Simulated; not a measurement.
**HSBr (triplet): trial inputs and their diagnosis at distance Br1–H2 along a hydrogen transfer = 1.535 Å**

2 inputs are run for HSBr (triplet) as typed; the log has to tell whether the result can be used and what must change.

Computed with an electronic-structure code, Gaussian basis. Level: the settings change from run to run.

7 further runs of the same task are left out: 4 that didn't finish, 3 set aside as unsound or not needed.

**1. What is computed**

The geometry derives from fragments relaxed apart (PBE0/def2-TZVP) and kept rigid, so it is no stationary point. A hydrogen atom is moved between rigid fragments. No spin-orbit coupling is included. 

3 atoms, charge 0, spin multiplicity 3.

Atoms are counted from 1 here; the program's logs count them from 0.

Bond lengths: Br1–H2 1.535 Å.

**2. Attempt 1**

File in.yaml:

```yaml
crystal:
  periodic: [false, false, false]
  atoms:
    - {symbol: Br, position_ang: [0.000000, 0.000000, -1.712333]}
    - {symbol: H, position_ang: [0.000000, 0.000000, -0.177333]}
    - {symbol: S, position_ang: [0.000000, 0.000000, 1.889667]}
basis:
  gaussian: {orbitals: STO-3G}
magnetization: {spin_polarized: true, initial_magnetization: 3}
hamiltonian: {pseudopotentials: {relativity: scalar}}
correlation: {method: ccsdt_q_b, electrons: outside_noble_gas}
output: {forces: true}
```

On the command line:

```bash
$ dft run in.yaml --threads 1 --pin off --events-out ev --progress --plain --max-ram 2393MiB
```

Log:

```text
Error: a molecule whose nuclei and cores have a total charge of 52 cannot have a net charge of 0 together with 3 unpaired electrons
```

It took 0.03 s on 1 thread of Intel Xeon Platinum 8488C, shared host.

Diagnosis: The run was refused. The number of unpaired electrons doesn't fit the electron count. Cure: make charge and initial_magnetization agree.

**3. Attempt 2**

File in.yaml:

```yaml
crystal:
  periodic: [false, false, false]
  atoms:
    - {symbol: Br, position_ang: [0.000000, 0.000000, -1.712333]}
    - {symbol: H, position_ang: [0.000000, 0.000000, -0.177333]}
    - {symbol: S, position_ang: [0.000000, 0.000000, 1.889667]}
basis:
  gaussian: {orbitals: def2-SVP, point_charges: [{charge: -1.00, position_ang: [4.783, 0.946, 0.219]}]}
magnetization: {spin_polarized: false, initial_magnetization: 2}
hamiltonian: {xc: {name: B3LYP}}
correlation: {method: afqmc, electrons: valence}
```

The command is unchanged.

Log:

```text
Error: YAML parse error: error: line 11 column 23: unknown variant `afqmc`, expected one of mp2, rpa, ccsd, ccsd_t, bccd, bccd_t, ccsdt, ccsdt_q, ccsdt_q_b, ccsdtq, fci, sc_nevpt2, fic_nevpt4_sd, fic_mrcisd_q, fic_mrcisd_q_relaxed
  --> <input>:11:23
   |
 9 | magnetization: {spin_polarized: false, initial_magnetization: 2}
10 | hamiltonian: {xc: {name: B3LYP}}
11 | correlation: {method: afqmc, electrons: valence}
   |                       ^ unknown variant `afqmc`, expected one of mp2, rpa, ccsd, ccsd_t, bccd, bccd_t, ccsdt, ccsdt_q, ccsdt_q_b, ccsdtq, fci, sc_nevpt2, fic_nevpt4_sd, fic_mrcisd_q, fic_mrcisd_q_relaxed
```

It took 0.03 s on 1 thread of Intel Xeon Platinum 8488C, shared host.

**Diagnosis.** The run was refused. The method's name isn't one that the program knows. Cure: name one from the list in the message.

**4. How the runs ended**

| attempt | level | ended | cause | time |
| --- | --- | --- | --- | --- |
| 1 | CCSDT(Q)/B on UHF/STO-3G | refused | the number of unpaired electrons doesn't fit the electron count | 0.03 s |
| 2 | 'afqmc'/def2-SVP | refused | the method's name isn't one that the program knows | 0.03 s |

2 refused.
